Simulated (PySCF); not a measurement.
# TlSi (quartet): changing the method, part 2 of 2

PySCF 2.14.0; each run moves one setting of the base script, with the edits that it forces. Earlier steps stand in the parts before.

## Step 8: CASCI (ROHF)

Variant 6 changes step after the SCF: gradient → casci; SCF type: UKS → ROHF; functional: scan → none (Hartree–Fock); active space: none → 3 electrons in 5 orbitals.

input.py

```python
from pyscf import gto, scf, mcscf

mol = gto.M(
    atom='Tl 0 0 0; Si 0 0 2.672',
    basis='lanl2dz',
    ecp={'Tl': 'lanl2dz', 'Si': 'lanl2dz'},
    charge=0,
    spin=3,
    verbose=4,
)
mf = scf.ROHF(mol)
mf.kernel()
mc = mcscf.CASCI(mf, 5, 3)
mc.kernel()
mc.analyze()
mf.dip_moment()
print('orbital energies (hartree):', mf.mo_energy[..., max(0, mol.nelec[1]-3):mol.nelec[0]+3].round(4))
```

Run with:

```console
OMP_NUM_THREADS=1 python input.py
```

Log:

```text
[... 20 set-up lines left out, the same as in an earlier log ...]
******** <class 'pyscf.scf.rohf.ROHF'> ********
method = ROHF
[... 14 set-up lines left out, the same as in an earlier log ...]
init E= -43.2389031269408
  HOMO = 0.0991668341799118  LUMO = 0.132442544774502  gap/eV = 0.90548
cycle= 1 E= -46.2653737211552  delta_E= -3.03  |g|= 4.75  |ddm|= 4.64
  HOMO = -0.470003931484935  LUMO = -0.176792753118481  gap/eV = 7.97868
cycle= 2 E= -50.5018273213493  delta_E= -4.24  |g|= 2.95  |ddm|= 4.07
  HOMO = -0.287065378329004  LUMO = -0.0135624889756715  gap/eV = 7.44239
cycle= 3 E= -53.6836438309872  delta_E= -3.18  |g|= 0.511  |ddm|= 2.68

WARN: HOMO 0.0900254317173295 >= LUMO -0.0426789685965583

cycle= 4 E= -53.6991694496418  delta_E= -0.0155  |g|= 0.29  |ddm|= 1.51
  HOMO = -0.0891153177223875  LUMO = 0.0253950850809447  gap/eV = 3.11599
cycle= 5 E= -53.8437635927687  delta_E= -0.145  |g|= 0.0817  |ddm|= 1.29
  HOMO = -0.102559682078111  LUMO = 0.0427640144652298  gap/eV = 3.95446
cycle= 6 E= -53.8544575138517  delta_E= -0.0107  |g|= 0.0217  |ddm|= 0.209
  HOMO = -0.0938969854768424  LUMO = 0.0398484876288879  gap/eV = 3.63940
cycle= 7 E= -53.8563107658845  delta_E= -0.00185  |g|= 0.012  |ddm|= 0.0908
  HOMO = -0.093733136434832  LUMO = 0.0402096665442276  gap/eV = 3.64477
cycle= 8 E= -53.8571368205135  delta_E= -0.000826  |g|= 0.00468  |ddm|= 0.077
  HOMO = -0.093752596572344  LUMO = 0.0404134477052311  gap/eV = 3.65084
cycle= 9 E= -53.85724431581  delta_E= -0.000107  |g|= 0.00171  |ddm|= 0.0228
  HOMO = -0.0932181817083857  LUMO = 0.0405093605780827  gap/eV = 3.63891
cycle= 10 E= -53.8572595351731  delta_E= -1.52e-05  |g|= 0.000571  |ddm|= 0.00862
  HOMO = -0.0931029338039781  LUMO = 0.0404578461613728  gap/eV = 3.63437
cycle= 11 E= -53.8572606164944  delta_E= -1.08e-06  |g|= 0.000111  |ddm|= 0.00251
  HOMO = -0.0930917686787332  LUMO = 0.0404571683307847  gap/eV = 3.63405
cycle= 12 E= -53.8572606455565  delta_E= -2.91e-08  |g|= 3.33e-05  |ddm|= 0.00061
  HOMO = -0.0931015674498571  LUMO = 0.0404547956336457  gap/eV = 3.63425
cycle= 13 E= -53.8572606489661  delta_E= -3.41e-09  |g|= 6.23e-06  |ddm|= 0.000227
  HOMO = -0.0931014509087859  LUMO = 0.0404545585867592  gap/eV = 3.63424
cycle= 14 E= -53.8572606490498  delta_E= -8.37e-11  |g|= 1.32e-06  |ddm|= 2.94e-05
  HOMO = -0.0931006219205562  LUMO = 0.0404540747623573  gap/eV = 3.63421
Extra cycle  E= -53.857260649052  delta_E= -2.16e-12  |g|= 7.66e-07  |ddm|= 6.07e-06
converged SCF energy = -53.857260649052

******** <class 'pyscf.mcscf.casci.CASCI'> ********
CAS (3e+0e, 5o), ncore = 7, nvir = 14
natorb = False
canonicalization = True
sorting_mo_energy = False
******** <class 'pyscf.fci.direct_spin1.FCISolver'> ********
max. cycles = 200
conv_tol = 1e-08
davidson only = False
linear dependence = 1e-12
level shift = 0.001
max iter space = 12
nroots = 1
pspace_size = 400
spin = None
Density matrix diagonal elements [1.         0.99834377 0.99834377 0.00165623 0.00165623]
CASCI converged
CASCI E = -53.8578712588846  E(CI) = -1.62328195302123  S^2 = 3.7500000
Natural occ [1.        0.9984397 0.9984397 0.0015603 0.0015603]
Natural orbital (expansion on meta-Lowdin AOs) in CAS space
               #1        #2        #3        #4        #5
0 Tl 6s          0.04949   0.00000  -0.00000   0.00000  -0.00000
0 Tl 7s          0.08844   0.00000  -0.00000   0.00000  -0.00000
0 Tl 6px        -0.00000  -0.02015   0.32550   0.30758   0.66586
0 Tl 6py        -0.00000   0.32550   0.02015   0.66586  -0.30758
0 Tl 6pz        -0.52863   0.00000   0.00000  -0.00000   0.00000
0 Tl 7px         0.00000  -0.00984   0.15898   0.24230   0.52456
0 Tl 7py        -0.00000   0.15898   0.00984   0.52456  -0.24230
0 Tl 7pz        -0.07641   0.00000   0.00000   0.00000   0.00000
0 Tl 5dxy       -0.00000  -0.00000   0.00000   0.00000   0.00000
0 Tl 5dyz       -0.00000  -0.04446  -0.00275   0.02085  -0.00963
0 Tl 5dz^2       0.04508  -0.00000  -0.00000   0.00000   0.00000
0 Tl 5dxz       -0.00000   0.00275  -0.04446   0.00963   0.02085
0 Tl 5dx2-y2    -0.00000   0.00000   0.00000   0.00000  -0.00000
0 Tl 6dxy       -0.00000  -0.00000   0.00000   0.00000   0.00000
0 Tl 6dyz       -0.00000   0.00762   0.00047  -0.00944   0.00436
0 Tl 6dz^2       0.00399   0.00000  -0.00000  -0.00000  -0.00000
0 Tl 6dxz        0.00000  -0.00047   0.00762  -0.00436  -0.00944
0 Tl 6dx2-y2    -0.00000   0.00000  -0.00000   0.00000  -0.00000
1 Si 3s          0.28752  -0.00000  -0.00000  -0.00000  -0.00000
1 Si 4s          0.14388  -0.00000  -0.00000  -0.00000   0.00000
1 Si 3px         0.00000  -0.05101   0.82384  -0.12393  -0.26829
1 Si 3py         0.00000   0.82384   0.05101  -0.26829   0.12393
1 Si 3pz         0.72242  -0.00000  -0.00000   0.00000   0.00000
1 Si 4px         0.00000  -0.02657   0.42920  -0.08406  -0.18198
1 Si 4py         0.00000   0.42920   0.02657  -0.18198   0.08406
1 Si 4pz         0.27773  -0.00000  -0.00000   0.00000   0.00000
<mo_coeff-mcscf|mo_coeff-hf>  1      1        0.99999920
<mo_coeff-mcscf|mo_coeff-hf>  2      2        0.99744390
<mo_coeff-mcscf|mo_coeff-hf>  3      3        0.99744390
<mo_coeff-mcscf|mo_coeff-hf>  4      4        0.96036091
<mo_coeff-mcscf|mo_coeff-hf>  5      5        0.96036091
<mo_coeff-mcscf|mo_coeff-hf>  6      6        0.99996702
<mo_coeff-mcscf|mo_coeff-hf>  7      7        0.99996770
<mo_coeff-mcscf|mo_coeff-hf>  8      8        1.00000000
<mo_coeff-mcscf|mo_coeff-hf>  9      9        1.00000000
<mo_coeff-mcscf|mo_coeff-hf>  10     10       1.00000000
<mo_coeff-mcscf|mo_coeff-hf>  11     11       1.00000000
<mo_coeff-mcscf|mo_coeff-hf>  12     12       1.00000000
<mo_coeff-mcscf|mo_coeff-hf>  13     13       0.99999829
<mo_coeff-mcscf|mo_coeff-hf>  14     14       0.93051562
<mo_coeff-mcscf|mo_coeff-hf>  15     15       0.93051562
<mo_coeff-mcscf|mo_coeff-hf>  16     16       0.99999643
<mo_coeff-mcscf|mo_coeff-hf>  17     17       0.99999810
<mo_coeff-mcscf|mo_coeff-hf>  18     18       0.83708493
<mo_coeff-mcscf|mo_coeff-hf>  18     19      -0.54707247
<mo_coeff-mcscf|mo_coeff-hf>  19     18       0.54707247
<mo_coeff-mcscf|mo_coeff-hf>  19     19       0.83708493
<mo_coeff-mcscf|mo_coeff-hf>  20     21       0.98193717
<mo_coeff-mcscf|mo_coeff-hf>  21     20       0.98193717
<mo_coeff-mcscf|mo_coeff-hf>  22     23       0.97101326
<mo_coeff-mcscf|mo_coeff-hf>  23     22       0.97101326
<mo_coeff-mcscf|mo_coeff-hf>  24     24       0.99999992
<mo_coeff-mcscf|mo_coeff-hf>  25     25       0.99999996
<mo_coeff-mcscf|mo_coeff-hf>  26     26       0.99999996
** Largest CI components **
  [alpha occ-orbitals] [beta occ-orbitals]            CI coefficient
  [0 1 2]              []                              0.999119588066
 ** Mulliken pop on meta-lowdin orthogonal AOs  **
 ** Mulliken pop  **
pop of  0 Tl 6s           1.45321
pop of  0 Tl 7s           0.42207
pop of  0 Tl 6px          0.10707
pop of  0 Tl 6py          0.10707
pop of  0 Tl 6pz          0.62161
pop of  0 Tl 7px          0.02600
pop of  0 Tl 7py          0.02600
pop of  0 Tl 7pz          0.04668
pop of  0 Tl 5dxy         1.66453
pop of  0 Tl 5dyz         1.66292
pop of  0 Tl 5dz^2        1.65615
pop of  0 Tl 5dxz         1.66292
pop of  0 Tl 5dx2-y2      1.66453
pop of  0 Tl 6dxy         0.33547
pop of  0 Tl 6dyz         0.33526
pop of  0 Tl 6dz^2        0.32665
pop of  0 Tl 6dxz         0.33526
pop of  0 Tl 6dx2-y2      0.33547
pop of  1 Si 3s           1.63082
pop of  1 Si 4s           0.11561
pop of  1 Si 3px          0.68204
pop of  1 Si 3py          0.68204
pop of  1 Si 3pz          0.61868
pop of  1 Si 4px          0.18672
pop of  1 Si 4py          0.18672
pop of  1 Si 4pz          0.10852
 ** Mulliken atomic charges  **
charge of    0Tl =      0.21113
charge of    1Si =     -0.21113
Mulliken spin population analysis on meta-Lowdin AOs:
 ** Mulliken pop on meta-lowdin orthogonal AOs  **
 ** Mulliken pop  **
pop of  0 Tl 6s           0.00245
pop of  0 Tl 7s           0.00782
pop of  0 Tl 6px          0.10703
pop of  0 Tl 6py          0.10703
pop of  0 Tl 6pz          0.27945
pop of  0 Tl 7px          0.02585
pop of  0 Tl 7py          0.02585
pop of  0 Tl 7pz          0.00584
pop of  0 Tl 5dxy         0.00000
pop of  0 Tl 5dyz         0.00198
pop of  0 Tl 5dz^2        0.00203
pop of  0 Tl 5dxz         0.00198
pop of  0 Tl 5dx2-y2     -0.00000
pop of  0 Tl 6dxy        -0.00000
pop of  0 Tl 6dyz         0.00006
pop of  0 Tl 6dz^2        0.00002
pop of  0 Tl 6dxz         0.00006
pop of  0 Tl 6dx2-y2     -0.00000
pop of  1 Si 3s           0.08267
pop of  1 Si 4s           0.02070
pop of  1 Si 3px          0.68038
pop of  1 Si 3py          0.68038
pop of  1 Si 3pz          0.52189
pop of  1 Si 4px          0.18469
pop of  1 Si 4py          0.18469
pop of  1 Si 4pz          0.07714
 ** Mulliken atomic charges  **
charge of    0Tl =     12.43255
charge of    1Si =      1.56745
spop of 0 Tl 6s         0.00245
spop of 0 Tl 7s         0.00782
spop of 0 Tl 6px        0.10703
spop of 0 Tl 6py        0.10703
spop of 0 Tl 6pz        0.27945
spop of 0 Tl 7px        0.02585
spop of 0 Tl 7py        0.02585
spop of 0 Tl 7pz        0.00584
spop of 0 Tl 5dxy       0.00000
spop of 0 Tl 5dyz       0.00198
spop of 0 Tl 5dz^2      0.00203
spop of 0 Tl 5dxz       0.00198
spop of 0 Tl 5dx2-y2   -0.00000
spop of 0 Tl 6dxy      -0.00000
spop of 0 Tl 6dyz       0.00006
spop of 0 Tl 6dz^2      0.00002
spop of 0 Tl 6dxz       0.00006
spop of 0 Tl 6dx2-y2   -0.00000
spop of 1 Si 3s         0.08267
spop of 1 Si 4s         0.02070
spop of 1 Si 3px        0.68038
spop of 1 Si 3py        0.68038
spop of 1 Si 3pz        0.52189
spop of 1 Si 4px        0.18469
spop of 1 Si 4py        0.18469
spop of 1 Si 4pz        0.07714
Mulliken atomic spins:
spin of  0Tl =      0.56745
spin of  1Si =      2.43255
Dipole moment(X, Y, Z, Debye):  0.00000, -0.00000, -4.02639
orbital energies (hartree): [-0.8673 -0.5594 -0.4035 -0.11   -0.0931 -0.0931  0.0405  0.0405  0.1089]
```

It took 0.89 s on 1 thread of Arm Neoverse V2, shared host.

Outcome: E(SCF) = -53.857261 Eh, 14 cycles, E(CAS) − E(SCF) = -0.00061 Eh, μ = 4.03 D (of the SCF density).

Natural occupations of the active orbitals: 1.00, 1.00, 1.00, 0.00, 0.00. All lie within 0.1 of a whole number.

## Step 9: Comparison

This closing draws on all 2 parts.

```csv
run,E(SCF) (hartree),from base (eV),cycles,"gap, α spin (eV)",SCF dipole (D),after the SCF
base,-55.308155,0,12,2.75,3.81,n/a
wb97x,-55.366952,not comparable,12,7.25,4.40,n/a
ROKS,-55.307896,+0.0071,12,n/a,3.81,n/a
mn15,-55.787167,not comparable,15,4.47,3.21,n/a
camb3lyp,-55.317313,not comparable,13,5.58,4.01,n/a
population analysis,-55.308155,0.0000,12,2.75,3.81,n/a
CASCI (ROHF),-53.857261,not comparable,14,n/a,4.03,CASCI correlation -0.017 eV
```

Wall time on 1 thread of Arm Neoverse V2, shared host, start-up included: base 3.2 s; wb97x 2.4 s; ROKS 3.5 s; mn15 3.7 s; camb3lyp 2.9 s; population analysis 2.7 s; CASCI (ROHF) 0.89 s.

In words: The α-spin gap between the frontier levels is 2.7 eV with scan (0 % exact exchange) and 4.5 eV with mn15 (44 %): exact exchange opens it. Total energies of different functionals can't be compared with each other; differences within one functional can.
